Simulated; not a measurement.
# DyBi: the cost of one run

Method: DFT PBE, scalar-relativistic, plane waves, PAW; 4f electrons in the core of a trivalent norm-conserving potential.

1 further run of the same task is left out (it didn't finish).

## Step 1: The system as given

Symmetry: Fm-3m, No. 225, cubic system. The conventional cell has a = 6.088 Å, b = 6.088 Å, c = 6.088 Å, α = 90.00°, β = 90.00°, γ = 90.00°. Dy (site symmetry m-3m) is surrounded by 6 Bi at 3.04 Å. Bi (site symmetry m-3m) has 6 Dy at 3.04 Å in its first shell of neighbours.

Coordinates:

```
CELL_PARAMETERS angstrom
0.00000 3.04396 3.04396
3.04396 0.00000 3.04396
3.04396 3.04396 0.00000
ATOMIC_POSITIONS crystal
Dy 0.50000 0.50000 0.50000
Bi 0.00000 0.00000 0.00000
```

The cell is invented: species swapped into a database cell of HoAs (Fm-3m, No. 225), with Dy on the Ho sites and Bi on the As sites. Its size is a rough estimate.

## Step 2: Probe: one point on a coarse mesh

input.yaml

```yaml
crystal:
  lattice:
    - [0.0, 3.04395534, 3.04395534]
    - [3.04395534, 0.0, 3.04395534]
    - [3.04395534, 3.04395534, 0.0]
  atoms:
    - { symbol: Dy, position: [0.5, 0.5, 0.5] }
    - { symbol: Bi, position: [0.0, 0.0, 0.0] }
basis:
  ecutwfc: 630
kpoints:
  mp_grid: { grid: [6, 6, 6] }
hamiltonian:
  xc: pbe
  pseudopotentials:
    kind: paw
    paw: { Dy: "pseudopotentials/pbe/nc/lanthanide_3plus/Dy.nc.paw" }
scf:
  occupations: { method: gaussian, width: 0.1 }
  lower_state_search: "off"
output:
  forces: true
  stress: true
  eigenvalues: true
```

Started as:

```bash
dft run input.yaml --threads 1 --pin off --max-ram 2560MiB --backend cpu --events-out ev --progress --plain --runs-dir out
```

Q: Estimate wall time and peak memory on 1 thread of Intel Xeon at 2.70GHz, shared host.

About 2.7 s, with a peak of 0.34 GiB.
